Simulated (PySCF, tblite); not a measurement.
**C3H15Ge2NSi: geometry, infrared bands and NMR shifts**

Aim: predict the infrared bands and NMR shifts of C3H15Ge2NSi (`C[CH2][Ge@H]([NH]C)[GeH2][SiH3]`).

Programs: tblite 0.8.0 and PySCF 2.14.0, with density-fitted response routines of our own. Each step states its level of theory. These are calculated values for one molecule in the gas phase, unless marked as measured. Atoms count from 0, in the outputs and in this text.

**1. The starting structure**

22 atoms, charge 0, multiplicity 1; geometry from: force field or distance geometry start.

Bonds of the start (Å): C0–C1 1.52, C1–Ge2 1.94, Ge2–N3 1.89, N3–C4 1.43, Ge2–Ge5 2.37, Ge5–Si6 2.30, C0–H7 1.09, C0–H8 1.11, C0–H9 1.13, C1–H10 1.11, C1–H11 1.10, Ge2–H12 1.55, N3–H13 1.05, C4–H14 1.10, C4–H15 1.12, C4–H16 1.11, Ge5–H17 1.56, Ge5–H18 1.55, Si6–H19 1.46, Si6–H20 1.48, Si6–H21 1.46.

**2. Relaxing the molecule with GFN2-xTB**

The job: settings as JSON, then the geometry in Å.

```
{"job": {"kind": "relax", "xc": "GFN2-xTB", "basis": "xTB"}, "charge": 0, "multiplicity": 1}
C     -1.350300    -2.478400    -0.658300
C     -1.080200    -1.021700    -0.975600
Ge    -0.557000    -0.148900     0.681200
N     -1.793400     1.253800     0.931300
C     -1.353400     2.452900     0.290300
Ge     1.591200     0.837200     0.603200
Si     3.175500    -0.482700    -0.417000
H     -0.904100    -3.088300    -1.448200
H     -0.940800    -2.755600     0.337400
H     -2.473000    -2.591100    -0.589000
H     -2.030500    -0.579900    -1.349100
H     -0.292000    -0.891600    -1.730700
H     -0.613500    -1.137300     1.875700
H     -1.892800     1.449900     1.960100
H     -0.558800     2.215300    -0.433100
H     -0.935600     3.177500     1.038300
H     -2.220800     2.866500    -0.259100
H      2.063000     1.068500     2.075000
H      1.574700     2.220500    -0.098500
H      2.657100    -1.841300    -0.566400
H      4.378600    -0.586200     0.441000
H      3.545800     0.080300    -1.709600
```

On the command line:

```sh
$ OMP_NUM_THREADS=1 python probes_run.py task.json out
```

This one command runs all jobs of the session in turn.

Standard output:

```text
step      E/eV     max force
  0    -613.50075    2.242
  1    -613.67335    0.799
  2    -613.74915    0.585
  3    -613.80915    0.521
  4    -613.85270    0.551
  5    -613.89194    0.456
  6    -613.92270    0.483
  7    -613.95077    0.420
  8    -613.97619    0.463
  9    -613.99938    0.421
 10    -614.01822    0.252
 11    -614.03304    0.324
 12    -614.04627    0.331
 13    -614.06151    0.376
 14    -614.07766    0.343
 15    -614.09055    0.212
 16    -614.09957    0.213
 17    -614.10641    0.175
 18    -614.11259    0.228
 19    -614.11941    0.199
 20    -614.12652    0.244
 21    -614.13367    0.220
 22    -614.14104    0.257
 23    -614.14872    0.234
 24    -614.15602    0.195
 25    -614.16152    0.157
 26    -614.16528    0.156
 27    -614.16887    0.171
 28    -614.17284    0.196
 29    -614.17666    0.159
 30    -614.18029    0.135
 31    -614.18423    0.171
 32    -614.18901    0.203
 33    -614.19481    0.247
 34    -614.20050    0.184
 35    -614.20506    0.219
 36    -614.20935    0.220
 37    -614.21403    0.203
 38    -614.21835    0.217
 39    -614.22168    0.143
 40    -614.22356    0.148
 41    -614.22584    0.139
 42    -614.22782    0.116
 43    -614.23060    0.078
 44    -614.23205    0.082
 45    -614.23383    0.077
 46    -614.23549    0.077
 47    -614.23751    0.101
 48    -614.23955    0.094
 49    -614.24145    0.078
 50    -614.24298    0.064
 51    -614.24417    0.094
 52    -614.24533    0.110
 53    -614.24661    0.084
 54    -614.24812    0.068
 55    -614.24918    0.070
 56    -614.25035    0.065
 57    -614.25143    0.071
 58    -614.25268    0.080
 59    -614.25397    0.089
 60    -614.25515    0.084
 61    -614.25608    0.061
 62    -614.25691    0.058
 63    -614.25787    0.062
 64    -614.25907    0.090
 65    -614.26024    0.091
 66    -614.26095    0.088
 67    -614.26163    0.064
 68    -614.26220    0.055
 69    -614.26322    0.063
 70    -614.26380    0.050
 71    -614.26436    0.042
 72    -614.26472    0.041
 73    -614.26517    0.049
 74    -614.26574    0.060
 75    -614.26638    0.061
 76    -614.26690    0.057
 77    -614.26735    0.053
 78    -614.26786    0.056
 79    -614.26844    0.065
 80    -614.26897    0.058
 81    -614.26935    0.051
 82    -614.26963    0.049
 83    -614.26997    0.054
 84    -614.27050    0.062
 85    -614.27109    0.055
 86    -614.27147    0.049
 87    -614.27186    0.048
 88    -614.27235    0.074
 89    -614.27306    0.095
 90    -614.27378    0.082
 91    -614.27437    0.051
 92    -614.27486    0.052
 93    -614.27540    0.065
 94    -614.27608    0.080
 95    -614.27682    0.079
 96    -614.27758    0.071
 97    -614.27833    0.080
 98    -614.27914    0.070
 99    -614.27984    0.078
100    -614.28061    0.070
101    -614.28123    0.066
102    -614.28174    0.071
103    -614.28223    0.060
104    -614.28280    0.050
105    -614.28338    0.039
106    -614.28369    0.045
107    -614.28403    0.033
108    -614.28430    0.034
109    -614.28466    0.040
110    -614.28502    0.039
111    -614.28534    0.034
112    -614.28559    0.035
113    -614.28586    0.050
114    -614.28621    0.054
115    -614.28663    0.046
116    -614.28700    0.045
117    -614.28729    0.036
118    -614.28752    0.047
119    -614.28773    0.046
120    -614.28796    0.036
121    -614.28825    0.027
122    -614.28840    0.027
123    -614.28862    0.028
124    -614.28876    0.026
125    -614.28888    0.022
126    -614.28898    0.020
127    -614.28908    0.021
128    -614.28918    0.021
129    -614.28932    0.026
130    -614.28952    0.036
131    -614.28980    0.045
132    -614.29012    0.041
133    -614.29042    0.032
134    -614.29069    0.033
135    -614.29100    0.048
136    -614.29137    0.052
137    -614.29179    0.038
138    -614.29223    0.050
139    -614.29273    0.053
140    -614.29332    0.075
141    -614.29420    0.075
142    -614.29523    0.067
143    -614.29611    0.056
144    -614.29683    0.095
145    -614.29784    0.090
146    -614.29869    0.062
147    -614.29945    0.073
148    -614.29982    0.045
149    -614.30024    0.040
150    -614.30065    0.055
151    -614.30096    0.046
152    -614.30131    0.043
153    -614.30181    0.041
154    -614.30213    0.049
155    -614.30265    0.045
156    -614.30307    0.036
157    -614.30346    0.036
158    -614.30376    0.044
159    -614.30410    0.039
160    -614.30450    0.035
161    -614.30510    0.041
162    -614.30549    0.047
163    -614.30594    0.056
164    -614.30644    0.048
165    -614.30712    0.049
166    -614.30786    0.064
167    -614.30860    0.067
168    -614.30927    0.092
169    -614.31004    0.066
170    -614.31108    0.084
171    -614.31205    0.068
172    -614.31327    0.071
173    -614.31407    0.065
174    -614.31511    0.071
175    -614.31586    0.079
176    -614.31614    0.102
177    -614.31735    0.048
178    -614.31804    0.045
179    -614.31917    0.065
180    -614.31984    0.065
181    -614.32046    0.055
182    -614.32097    0.045
183    -614.32134    0.037
184    -614.32168    0.038
185    -614.32207    0.034
186    -614.32247    0.034
187    -614.32281    0.041
188    -614.32314    0.054
189    -614.32345    0.052
190    -614.32379    0.035
191    -614.32413    0.036
192    -614.32435    0.032
193    -614.32454    0.039
194    -614.32469    0.038
195    -614.32485    0.026
196    -614.32500    0.030
197    -614.32515    0.026
198    -614.32529    0.028
199    -614.32541    0.030
200    -614.32553    0.025
201    -614.32564    0.024
202    -614.32576    0.022
203    -614.32589    0.026
204    -614.32601    0.024
205    -614.32611    0.024
206    -614.32621    0.029
207    -614.32633    0.029
208    -614.32651    0.031
209    -614.32675    0.037
210    -614.32702    0.038
211    -614.32734    0.040
212    -614.32768    0.053
213    -614.32821    0.066
214    -614.32896    0.071
215    -614.32946    0.046
216    -614.32975    0.048
217    -614.33007    0.044
218    -614.33031    0.034
219    -614.33055    0.032
220    -614.33068    0.032
221    -614.33087    0.029
222    -614.33101    0.031
223    -614.33112    0.025
224    -614.33122    0.023
225    -614.33130    0.018
226    -614.33136    0.015
227    -614.33140    0.013
228    -614.33144    0.017
229    -614.33149    0.018
230    -614.33156    0.020
231    -614.33161    0.017
232    -614.33166    0.016
233    -614.33170    0.017
234    -614.33174    0.014
235    -614.33178    0.011
236    -614.33181    0.013
237    -614.33185    0.015
238    -614.33191    0.021
239    -614.33200    0.021
240    -614.33211    0.025
241    -614.33221    0.031
242    -614.33234    0.031
243    -614.33249    0.026
244    -614.33269    0.034
245    -614.33293    0.036
246    -614.33316    0.030
247    -614.33334    0.029
248    -614.33347    0.022
249    -614.33359    0.021
250    -614.33369    0.022
251    -614.33377    0.021
252    -614.33383    0.023
253    -614.33389    0.024
254    -614.33396    0.020
255    -614.33408    0.026
256    -614.33416    0.030
257    -614.33424    0.025
258    -614.33430    0.016
259    -614.33435    0.016
260    -614.33439    0.016
261    -614.33444    0.016
262    -614.33448    0.014
263    -614.33452    0.012
264    -614.33457    0.014
265    -614.33464    0.022
266    -614.33471    0.024
267    -614.33477    0.020
268    -614.33482    0.015
269    -614.33486    0.010
```

Along the way: (not every step is listed)

| step | energy from step 0 (eV) | largest force (eV/Å) |
| --- | --- | --- |
| 0 | 0.0000 | 2.2424 |
| 1 | -0.1726 | 0.7991 |
| 2 | -0.2484 | 0.5847 |
| 3 | -0.3084 | 0.5210 |
| 4 | -0.3519 | 0.5514 |
| 5 | -0.3912 | 0.4563 |
| 6 | -0.4219 | 0.4830 |
| 7 | -0.4500 | 0.4200 |
| 8 | -0.4754 | 0.4631 |
| 33 | -0.6941 | 0.2469 |
| 58 | -0.7519 | 0.0796 |
| 83 | -0.7692 | 0.0540 |
| 108 | -0.7835 | 0.0339 |
| 133 | -0.7897 | 0.0320 |
| 158 | -0.8030 | 0.0441 |
| 183 | -0.8206 | 0.0369 |
| 208 | -0.8258 | 0.0314 |
| 233 | -0.8309 | 0.0171 |
| 258 | -0.8335 | 0.0163 |
| 264 | -0.8338 | 0.0145 |
| 265 | -0.8339 | 0.0216 |
| 266 | -0.8340 | 0.0241 |
| 267 | -0.8340 | 0.0202 |
| 268 | -0.8341 | 0.0146 |
| 269 | -0.8341 | 0.0098 |

Close pairs (by a distance rule), those that changed most:

| bond | before (Å) | after (Å) | change (Å) |
| --- | --- | --- | --- |
| Ge2–Ge5 | 2.365 | 2.448 | +0.083 |
| C1–Ge2 | 1.944 | 1.995 | +0.050 |
| Ge5–Si6 | 2.301 | 2.347 | +0.047 |
| Ge2–N3 | 1.886 | 1.841 | -0.045 |
| C0–H9 | 1.130 | 1.089 | -0.042 |
| Ge5–H17 | 1.563 | 1.521 | -0.041 |
| N3–H13 | 1.052 | 1.013 | -0.039 |
| Ge5–H18 | 1.551 | 1.524 | -0.027 |

The end geometry stands in the next job.

**3. Infrared spectrum with GFN2-xTB**

The job: settings as JSON, then the geometry in Å.

```
{"job": {"kind": "ir", "xc": "GFN2-xTB", "basis": "xTB"}, "charge": 0, "multiplicity": 1}
C     -0.688246    -2.251344    -0.948487
C     -1.374534    -0.904738    -0.775505
Ge    -0.757896     0.051288     0.863083
N     -1.797360     1.565102     0.993972
C     -1.669321     2.627253     0.012842
Ge     1.668576     0.369717     0.922353
Si     3.207191    -0.916986    -0.297247
H     -1.051647    -2.765316    -1.837750
H      0.391295    -2.123250    -1.046948
H     -0.877425    -2.886597    -0.084542
H     -2.453603    -1.041691    -0.703703
H     -1.190175    -0.287054    -1.656318
H     -1.238315    -0.724651     2.087823
H     -1.814953     1.961036     1.925934
H     -1.664048     2.182987    -0.981438
H     -0.754408     3.221295     0.128709
H     -2.526575     3.299601     0.083468
H      2.055015     0.389913     2.393627
H      1.910694     1.843103     0.615878
H      3.086071    -2.331336     0.059524
H      4.573890    -0.476442    -0.022097
H      2.955363    -0.782507    -1.734026
```

Standard output:

```text
mode    cm-1     km/mol
  1       6.2      0.24
  2      38.3      0.25
  3      55.7      1.22
  4      62.8      0.85
  5      82.9      1.01
  6      88.8      0.20
  7     103.6      1.37
  8     119.2      2.23
  9     183.9      4.77
 10     210.2      2.24
 11     221.0      9.80
 12     226.8      4.59
 13     250.5     11.76
 14     290.6      5.88
 15     363.2      3.72
 16     448.9     15.99
 17     453.4     27.82
 18     503.8    240.63
 19     534.7     68.87
 20     569.3    129.67
 21     599.2    693.58
 22     618.8     47.47
 23     653.5     48.44
 24     688.3     16.63
 25     736.2    101.43
 26     777.4    500.90
 27     786.3    155.77
 28     792.0    133.29
 29     891.3    242.69
 30     957.3     19.14
 31    1001.5      5.57
 32    1044.2     17.86
 33    1069.5      8.06
 34    1092.5     33.36
 35    1117.0     18.83
 36    1228.3      3.61
 37    1249.7      2.84
 38    1325.8     13.44
 39    1413.1      0.51
 40    1418.6      1.70
 41    1464.2      0.36
 42    1490.0      5.05
 43    1499.4      1.57
 44    1500.8      1.95
 45    1505.6      3.35
 46    1790.1    362.98
 47    1807.4    524.55
 48    1870.4    728.79
 49    2236.2    225.93
 50    2247.2    304.59
 51    2260.4    339.04
 52    2883.9     64.56
 53    2951.7     39.08
 54    2969.8     73.35
 55    2973.5      4.36
 56    2979.1     84.62
 57    3004.0     41.70
 58    3006.5     41.99
 59    3014.1     29.88
 60    3375.5      6.00
```

Which atoms move in the most intense modes:

| cm⁻¹ | km/mol | atoms |
| --- | --- | --- |
| 599 | 693.6 | H17 61 %, H18 12 % |
| 777 | 500.9 | H19 30 %, H20 27 %, H21 26 % |
| 891 | 242.7 | H18 48 %, H17 47 % |
| 1790 | 363.0 | H18 44 %, H12 35 %, H17 19 % |
| 1807 | 524.5 | H12 62 %, H17 20 %, H18 16 % |
| 1870 | 728.8 | H17 59 %, H18 38 % |
| 2247 | 304.6 | H19 90 % |
| 2260 | 339.0 | H20 93 % |

**4. Nuclear shieldings: PBE0/pcSseg-1**

Same as in step 3 but for these lines:

```diff
@@ -1,2 +1,2 @@
-{"job": {"kind": "ir", "xc": "GFN2-xTB", "basis": "xTB"}, "charge": 0, "multiplicity": 1}
+{"job": {"kind": "nmr", "xc": "PBE0", "basis": "pcSseg-1"}, "charge": 0, "multiplicity": 1}
 C     -0.688246    -2.251344    -0.948487
```

Method: GIAO PBE0/pcSseg-1 NMR shielding, non-relativistic, gas phase.

Standard output:

```text
coarse grid: 78984 points
cycle   1  E = -4620.1454632113  dE = -1.115e+00  |g| = 1.246e+00  |ddm| = 4.236e+00
cycle   2  E = -4620.0403640208  dE =  1.051e-01  |g| = 1.354e+00  |ddm| = 1.529e+00
cycle   3  E = -4620.2571614054  dE = -2.168e-01  |g| = 2.337e-01  |ddm| = 1.193e+00
cycle   4  E = -4620.2682565661  dE = -1.110e-02  |g| = 8.380e-02  |ddm| = 2.867e-01
cycle   5  E = -4620.2695194092  dE = -1.263e-03  |g| = 1.491e-02  |ddm| = 8.329e-02
cycle   6  E = -4620.2695751482  dE = -5.574e-05  |g| = 3.871e-03  |ddm| = 2.089e-02
cycle   7  E = -4620.2695788657  dE = -3.717e-06  |g| = 1.016e-03  |ddm| = 4.214e-03
final grid: 163200 points
cycle   8  E = -4620.2696189387  dE = -1.905e-08  |g| = 1.236e-03  |ddm| = 3.331e-03
cycle   9  E = -4620.2696186875  dE =  2.512e-07  |g| = 1.668e-03  |ddm| = 2.642e-03
cycle  10  E = -4620.2696193046  dE = -6.171e-07  |g| = 1.463e-04  |ddm| = 1.450e-03
cycle  11  E = -4620.2696193093  dE = -4.776e-09  |g| = 3.326e-05  |ddm| = 1.733e-04
cycle  12  E = -4620.2696193095  dE = -2.001e-10  |g| = 4.193e-06  |ddm| = 3.550e-05
converged SCF energy = -4620.2696193095

GIAO shielding tensors (ppm)
atom      isotropic    diamagn.    paramagn.     s11        s22        s33       span
  0 C      175.587     248.262     -72.675    168.410    172.451    185.900     17.489
  1 C      173.547     252.372     -78.825    154.940    180.899    184.802     29.863
  2 Ge    1348.029    2758.070   -1410.042   1176.714   1374.386   1492.985    316.271
  3 N      239.591     324.628     -85.036    214.714    228.645    275.414     60.699
  4 C      152.464     245.520     -93.055    129.746    142.031    185.616     55.869
  5 Ge    1768.293    2759.145    -990.852   1727.007   1772.077   1805.795     78.788
  6 Si     457.344     879.597    -422.253    445.317    456.587    470.128     24.811
  7 H       30.192      28.383       1.808     24.840     27.087     38.648     13.808
  8 H       30.809      32.433      -1.624     23.837     31.564     37.027     13.190
  9 H       30.708      30.579       0.129     26.358     28.673     37.093     10.734
 10 H       30.558      31.460      -0.902     24.489     28.982     38.203     13.713
 11 H       30.310      33.612      -3.302     25.533     29.876     35.520      9.987
 12 H       26.733      31.360      -4.627     20.382     22.020     37.798     17.416
 13 H       31.863      33.449      -1.586     22.094     30.151     43.344     21.250
 14 H       29.369      31.534      -2.166     24.321     28.689     35.096     10.775
 15 H       28.801      30.633      -1.832     23.057     27.766     35.582     12.525
 16 H       28.791      27.438       1.353     23.455     25.981     36.936     13.481
 17 H       28.706      30.868      -2.162     21.380     23.290     41.449     20.070
 18 H       28.438      31.431      -2.993     20.889     24.165     40.258     19.369
 19 H       28.054      28.533      -0.479     24.025     26.378     33.759      9.734
 20 H       27.912      28.098      -0.186     23.490     25.193     35.052     11.563
 21 H       28.033      28.848      -0.814     24.000     26.532     33.568      9.569
```

Wall time 2.6 min (1 thread of Arm Neoverse N1, shared host); peak memory 1.3 GiB.

Shifts follow as δ = σ(reference) − σ, with reference shieldings (ppm) from runs at the same level and on the same kind of geometry: ¹H TMS 31.72, ¹³C TMS 186.9, ²⁹Si TMS 349.2, ¹⁵N NH3 267.7, ⁷³Ge GeMe4 1331. The references are single molecules in the gas phase, so shifts against H2O, NH3, PH3, H3PO4 or CFCl3 are not on the usual liquid scales and can be off by tens of ppm. Atoms listed in one row are averaged.

| atoms | environment | σ (ppm) | δ (ppm) |
| --- | --- | --- | --- |
| C4 | methyl carbon bonded to N | 152.5 | 34.5 |
| C1 | sp3 CH2 bonded to Ge | 173.5 | 13.4 |
| C0 | methyl carbon | 175.6 | 11.3 |
| H12 | hydrogen on a germanium bonded to C, Ge, N | 26.73 | 4.98 |
| H19, H20, H21 | hydrogen on a silicon bonded to Ge | 28.00 | 3.72 |
| H18 | hydrogen on a germanium bonded to Ge, Si | 28.44 | 3.28 |
| H17 | hydrogen on a germanium bonded to Ge, Si | 28.71 | 3.01 |
| H14, H15, H16 | hydrogen on a methyl carbon bonded to N | 28.99 | 2.73 |
| H11 | hydrogen on an sp3 CH2 bonded to Ge | 30.31 | 1.41 |
| H10 | hydrogen on an sp3 CH2 bonded to Ge | 30.56 | 1.16 |
| H7, H8, H9 | hydrogen on a methyl carbon | 30.57 | 1.15 |
| H13 | hydrogen on a nitrogen bonded to C, Ge | 31.86 | -0.15 |
| Ge2 | germanium bonded to C, Ge, N, H | 1348 | -17 |
| Ge5 | germanium bonded to Ge, Si, 2 H | 1768 | -437 |
| N3 | nitrogen bonded to C, Ge, H | 239.6 | 28.1 |
| Si6 | silicon bonded to Ge, 3 H | 457.3 | -108.2 |

Charges from the same density, by scheme (e):

| atoms | Mulliken | IAO | Hirshfeld | ESP fit |
| --- | --- | --- | --- | --- |
| C0 | -0.29 | -0.40 | -0.12 | -0.35 |
| C1 | -0.52 | -0.49 | -0.15 | -0.01 |
| Ge2 | 0.57 | 0.65 | 0.32 | 0.42 |
| N3 | -0.73 | -0.61 | -0.25 | -0.75 |
| C4 | -0.11 | -0.30 | -0.08 | -0.01 |
| Ge5 | -0.31 | -0.01 | 0.12 | -0.02 |
| Si6 | 0.34 | 0.32 | 0.22 | 0.20 |

Mayer bond orders: C0–C1 1.04, C1–Ge2 0.95, Ge2–N3 0.90, N3–C4 0.97, Ge2–Ge5 0.86, Ge5–Si6 0.89.

Orbitals, density, ELF and potential are computed afterwards from the orbital file.

Frontier orbitals at PBE0/pcSseg-1, with the share of their density that lies nearest to each atom:

| orbital | energy (eV) | lies on |
| --- | --- | --- |
| HOMO | -6.37 | N3 52 %; Ge5 11 %; H13, H15 about 6 % each |
| LUMO | -0.20 | Ge2, Ge5 about 17 % each; Si6 13 %; H20 12 % |

ELF in a plane through or near 8 of the atoms.

Values, 10 rows by 14 columns:
```
0.00 0.00 0.00 0.00 0.00 0.00 0.00 0.00 0.00 0.00 0.00 0.00 0.00 0.00
0.00 0.00 0.00 0.00 0.00 0.00 0.00 0.00 0.00 0.00 0.00 0.00 0.00 0.00
0.00 0.01 0.89 0.99 0.06 0.10 0.97 1.00 0.03 0.02 0.03 0.00 0.00 0.00
0.00 0.07 0.97 1.00 0.48 0.46 0.80 0.96 0.01 0.96 0.88 0.06 0.00 0.00
0.00 0.01 0.21 0.07 0.18 0.71 0.41 0.36 0.04 0.47 0.35 1.00 0.80 0.00
0.00 0.01 0.31 0.51 0.12 0.02 0.03 0.28 0.11 0.09 0.15 0.23 0.03 0.00
0.00 0.00 0.00 0.00 0.73 1.00 0.49 0.25 0.48 0.02 0.00 0.00 0.00 0.00
0.00 0.00 0.00 0.00 0.04 0.73 0.89 0.27 0.94 0.41 0.00 0.00 0.00 0.00
0.00 0.00 0.00 0.00 0.02 0.96 0.98 0.01 0.04 0.00 0.00 0.00 0.00 0.00
0.00 0.00 0.00 0.00 0.00 0.00 0.00 0.00 0.00 0.00 0.00 0.00 0.00 0.00
```
The map spans 13.2 Å across and 11.7 Å up, centred on the molecule. Atoms in the plane (x, y in Å): C1 (0.4, -1.8), C4 (2.9, 0.8), Si6 (-3.1, 1.2), H7 (-1.1, -3.3), H8 (-1.7, -1.6), H16 (4.0, 0.8), H18 (-0.3, 2.7), H20 (-3.9, 2.5).

On the surface of density 0.002 e/bohr³ the electrostatic potential runs from -1.28 V near N3 to 1.17 V near H13.

**5. Summary of results**

| quantity | value |
| --- | --- |
| strongest single infrared mode (GFN2-xTB) | 1870 cm⁻¹, 729 km/mol |
| zero-point energy (GFN2-xTB) | 101.6 kcal/mol |
| ¹³C shifts against TMS (PBE0/pcSseg-1) | 34.5, 13.4, 11.3 ppm |
| ¹H shifts against TMS (PBE0/pcSseg-1, means over atoms taken as alike) | 4.98, 3.72, 3.28, 3.01, 2.73, 1.41, 1.16, 1.15, -0.15 ppm |
| ⁷³Ge shifts against GeMe4 (PBE0/pcSseg-1) | -17, -437 ppm |
| ¹⁵N shifts against NH3 (PBE0/pcSseg-1) | 28.1 ppm |
| ²⁹Si shifts against TMS (PBE0/pcSseg-1) | -108.2 ppm |
| surface potential, least and greatest | -1.28 V and 1.17 V |

Over 269 steps the energy fell by 0.834 eV; of the close pairs, Ge2–Ge5 changed most, 2.365 to 2.448 Å. All 60 modes are real, so the xTB geometry is a minimum. The strongest single mode, at 1870 cm⁻¹, moves mainly H17 and H18. GFN2-xTB is a fitted tight-binding method: band positions and strengths are rough. Its intensities can rank the bands wrongly. At PBE0/pcSseg-1: The widest tensor belongs to Ge2: span 316 ppm, with a paramagnetic part of -1410 ppm. Spin-orbit coupling is left out, which matters for shieldings and couplings at and beside the heavy atoms.
